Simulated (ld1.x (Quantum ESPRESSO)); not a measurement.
**Actinium: generating and testing a TM potential**

Do these settings give a usable potential? It is generated, then checked for transferability, scattering, ghosts and hardness.

Method: ld1.x (Quantum ESPRESSO) 7.5, LDA (PW92), scalar-relativistic.

15 further runs of the same task are left out: 8 that didn't finish, 7 set aside as unsound or not needed.

### Step 1. The design

Typed settings, in words:

- element: actinium (Ac, Z = 89)
- type: norm-conserving Troullier–Martins (Kleinman–Bylander form)
- frozen core: [Rn]
- valence charge: 3
- reference configuration: 5f0 6d1 7s0 7p0 (charge +2)
- partial waves: 7s (bound, empty): rc 3.70 bohr; 7p (bound, empty): rc 3.45 bohr; 5f (bound, empty): rc 1.50 bohr; 6d (bound): rc 3.20 bohr
- local potential: the d channel
- core correction: not asked for

The nodes and maxima of the atom's own shells, from an earlier all-electron run, set the scale for the radii.

All-electron outer shells of the reference configuration (LDA (PW92), scalar-relativistic, ld1.x):

```tsv
shell	level (eV)	outermost node (bohr)	outermost maximum (bohr)
6s	-53.41	0.83	1.45
6p	-32.69	0.95	1.75
7s	-14.15	1.87	3.40
6d	-13.56	1.17	2.49
5f	-12.38	0.47	1.25
7p	-9.68	2.31	4.31
```

### Step 2. The generation run

Ac.in reads:

```
 &input
   title='Ac', zed=89., rel=1, dft='PW', iswitch=3,
   config='[Rn] 5f0 6d1 7s0 7p0',
   nld=4, rlderiv=4.00, eminld=-3.0, emaxld=5.0, deld=0.02
 /
 &inputp
   pseudotype=2, tm=.true., lloc=2,
   nlcc=.false.,
   file_pseudopw='Ac.UPF', file_wfcaegen='ae.wfc', file_wfcncgen='nc.wfc', file_beta='beta', file_chi='chi'
 /
4
7S  1  0   0.00   0.00  3.70  3.70  0.0
7P  2  1   0.00   0.00  3.45  3.45  0.0
5F  4  3   0.00   0.00  1.50  1.50  0.0
6D  3  2   1.00   0.00  3.20  3.20  0.0
 &test
   configts(1)='5f0 6d1 7s0 7p0'
 /
```

Run with:

```
$ ld1.x < Ac.in > Ac.out
```

Output in Ac.out (without the banner and most projector matrices):

```text
     Program LD1 v.7.5
     --------------------------- All-electron run ----------------------------

     Ac
     scalar relativistic calculation

     atomic number is 89.00
     dft =PW   lsd =0 sic =0 latt =0  beta=0.20 tr2=1.0E-14
     Exchange-correlation= PW
                           (   1   4   0   0   0   0   0)
     mesh =1289 r(mesh) = 100.62127 a.u. xmin = -7.00 dx = 0.01250
     1 Ry =  13.60569312 eV, c = 137.03599908

     n l     nl                  e(Ry)          e(Ha)          e(eV)
     1 0     1S 1( 2.00)     -7868.5279     -3934.2640   -107056.7763
     2 0     2S 1( 2.00)     -1453.4434      -726.7217    -19775.1043
     2 1     2P 1( 6.00)     -1220.5794      -610.2897    -16606.8286
     3 0     3S 1( 2.00)      -363.1189      -181.5594     -4940.4837
     3 1     3P 1( 6.00)      -297.9461      -148.9731     -4053.7634
     4 0     4S 1( 2.00)       -90.8643       -45.4321     -1236.2715
     4 1     4P 1( 6.00)       -69.5540       -34.7770      -946.3310
     3 2     3D 1(10.00)      -238.5689      -119.2845     -3245.8953
     5 0     5S 1( 2.00)       -20.2559       -10.1279      -275.5953
     5 1     5P 1( 6.00)       -13.8044        -6.9022      -187.8190
     4 2     4D 1(10.00)       -47.1670       -23.5835      -641.7395
     6 0     6S 1( 2.00)        -3.9256        -1.9628       -53.4106
     5 2     5D 1(10.00)        -6.8260        -3.4130       -92.8718
     4 3     4F 1(14.00)       -23.0641       -11.5320      -313.8030
     6 1     6P 1( 6.00)        -2.4025        -1.2013       -32.6877
     5 3     5F 1( 0.00)        -0.9097        -0.4549       -12.3773
     6 2     6D 1( 1.00)        -0.9963        -0.4982       -13.5554
     7 0     7S 1( 0.00)        -1.0400        -0.5200       -14.1503
     7 1     7P 1( 0.00)        -0.7116        -0.3558        -9.6814

     final scf error:  9.6E-15 reached in  24 iterations

     Etot =  -51380.295789 Ry,  -25690.147895 Ha, -699064.537078 eV

     Ekin =   59684.953005 Ry,   29842.476502 Ha,  812055.154641 eV
     Encl = -129390.097682 Ry,  -64695.048841 Ha,-1760441.962221 eV
     Eh   =   19187.850574 Ry,    9593.925287 Ha,  261064.006595 eV
     Exc  =    -863.001685 Ry,    -431.500843 Ha,  -11741.736094 eV

     normalization and overlap integrals

     s(1S/1S) =  1.000000  <r> =   0.0143  <r2> =    0.0003  r(max) =   0.0086
     s(2S/2S) =  1.000000  <r> =   0.0602  <r2> =    0.0043  r(max) =   0.0510
     s(2P/2P) =  1.000000  <r> =   0.0556  <r2> =    0.0038  r(max) =   0.0428
     s(3S/3S) =  1.000000  <r> =   0.1553  <r2> =    0.0276  r(max) =   0.1439
     s(3P/3P) =  1.000000  <r> =   0.1588  <r2> =    0.0293  r(max) =   0.1457
     s(4S/4S) =  1.000000  <r> =   0.3378  <r2> =    0.1288  r(max) =   0.3203
     s(4P/4P) =  1.000000  <r> =   0.3628  <r2> =    0.1494  r(max) =   0.3409
     s(3D/3D) =  1.000000  <r> =   0.1443  <r2> =    0.0243  r(max) =   0.1193
     s(5S/5S) =  1.000000  <r> =   0.7135  <r2> =    0.5690  r(max) =   0.6696
     s(5P/5P) =  1.000000  <r> =   0.8045  <r2> =    0.7266  r(max) =   0.7493
     s(4D/4D) =  1.000000  <r> =   0.3775  <r2> =    0.1641  r(max) =   0.3452
     s(6S/6S) =  1.000000  <r> =   1.5931  <r2> =    2.8336  r(max) =   1.4533
     s(5D/5D) =  1.000000  <r> =   0.9608  <r2> =    1.0500  r(max) =   0.8597
     s(4F/4F) =  1.000000  <r> =   0.3788  <r2> =    0.1688  r(max) =   0.3009
     s(6P/6P) =  1.000000  <r> =   1.9532  <r2> =    4.2819  r(max) =   1.7531
     s(5F/5F) =  1.000000  <r> =   1.8041  <r2> =    4.0721  r(max) =   1.2509
     s(6D/6D) =  1.000000  <r> =   2.9445  <r2> =    9.8622  r(max) =   2.4877
     s(7S/7S) =  1.000000  <r> =   3.7041  <r2> =   15.2482  r(max) =   3.4003
     s(7P/7P) =  1.000000  <r> =   4.6540  <r2> =   24.1109  r(max) =   4.3118

     ------------------------ End of All-electron run ------------------------

     --------------------- Generating NC pseudopotential ---------------------

      Generating local pot.: lloc=2, matching radius rcloc =   3.2000

      Wfc   7S  rcut= 3.711  Using Troullier-Martins method

      Wfc   7P  rcut= 3.443  Using Troullier-Martins method

      Wfc   5F  rcut= 1.509  Using Troullier-Martins method

     ------------------- End of pseudopotential generation -------------------

     [... the all-electron block is printed once more ...]


     Computing logarithmic derivative in   3.97543
     Computing logarithmic derivative in   3.97543
     Computing the partial wave expansion
     R is outside the sphere for l=    0 j= 0.00
     R is outside the sphere for l=    1 j= 0.00
       no projector for channel:   2
     R is outside the sphere for l=    3 j= 0.00

     ---------------------- Testing the pseudopotential ----------------------

     Ac
     scalar relativistic calculation

     atomic number is 89.00   valence charge is  3.00
     dft =PW   lsd =0 sic =0 latt =0  beta=0.20 tr2=1.0E-14
     mesh =1289 r(mesh) = 100.62127 xmin = -7.00 dx = 0.01250

     n l     nl             e AE (Ry)        e PS (Ry)    De AE-PS (Ry)
     4 3     5F   1( 0.00)       -0.90971       -0.90967       -0.00005
     3 2     6D   1( 1.00)       -0.99631       -0.99631        0.00000
     1 0     7S   1( 0.00)       -1.04003       -1.04003        0.00000
     2 1     7P   1( 0.00)       -0.71157       -0.71157       -0.00000

     eps = 6.4E-15  iter =  6

     Etot =  -51380.295789 Ry,  -25690.147895 Ha, -699064.537078 eV
     Etotps =    -1.219638 Ry,      -0.609819 Ha,     -16.594016 eV

     Ekin =       1.334103 Ry,       0.667052 Ha,      18.151400 eV
     Encl =      -2.585018 Ry,      -1.292509 Ha,     -35.170961 eV
     Ehrt =       0.305465 Ry,       0.152733 Ha,       4.156066 eV
     Ecxc =      -0.274188 Ry,      -0.137094 Ha,      -3.730521 eV

     ---------------------- End of pseudopotential test ----------------------
```

It took 4.8 s on 1 thread of Intel Xeon Platinum 8488C, shared host. This counts the later configuration tests of the new file too.

Partial waves on a coarse radial grid (AE all-electron, PS pseudo):

| r (bohr) | 7p AE | 7p PS | 7s AE | 7s PS |
| --- | --- | --- | --- | --- |
| 0.185 | -0.0164 | 0.0125 | -0.0382 | 0.0104 |
| 0.370 | -0.0541 | 0.0466 | -0.0129 | 0.0215 |
| 0.555 | 0.1603 | 0.0935 | 0.2155 | 0.0341 |
| 0.740 | 0.1513 | 0.1411 | 0.0901 | 0.0491 |
| 0.925 | 0.0012 | 0.1784 | -0.1429 | 0.0676 |
| 1.110 | -0.1566 | 0.1993 | -0.2985 | 0.0906 |
| 1.295 | -0.2607 | 0.2037 | -0.3358 | 0.1193 |
| 1.480 | -0.2996 | 0.1968 | -0.2777 | 0.1549 |
| 1.665 | -0.2828 | 0.1855 | -0.1617 | 0.1982 |
| 1.850 | -0.2258 | 0.1758 | -0.0196 | 0.2494 |
| 2.035 | -0.1435 | 0.1721 | 0.1255 | 0.3074 |
| 2.220 | -0.0483 | 0.1774 | 0.2594 | 0.3702 |
| 2.405 | 0.0507 | 0.1942 | 0.3742 | 0.4342 |
| 2.590 | 0.1468 | 0.2243 | 0.4667 | 0.4948 |
| 2.775 | 0.2356 | 0.2684 | 0.5364 | 0.5473 |
| 2.960 | 0.3146 | 0.3237 | 0.5846 | 0.5878 |
| 3.145 | 0.3822 | 0.3833 | 0.6135 | 0.6142 |
| 3.330 | 0.4379 | 0.4379 | 0.6260 | 0.6260 |
| 3.515 | 0.4818 | 0.4818 | 0.6248 | 0.6248 |
| 3.700 | 0.5147 | 0.5147 | 0.6126 | 0.6126 |
| 3.885 | 0.5372 | 0.5372 | 0.5920 | 0.5920 |
| 4.070 | 0.5504 | 0.5504 | 0.5651 | 0.5651 |
| 4.255 | 0.5556 | 0.5556 | 0.5338 | 0.5338 |
| 4.440 | 0.5536 | 0.5536 | 0.4997 | 0.4997 |
| 4.625 | 0.5457 | 0.5457 | 0.4642 | 0.4642 |
| 4.810 | 0.5329 | 0.5329 | 0.4281 | 0.4281 |

(Part 1 of 2 ends here.)
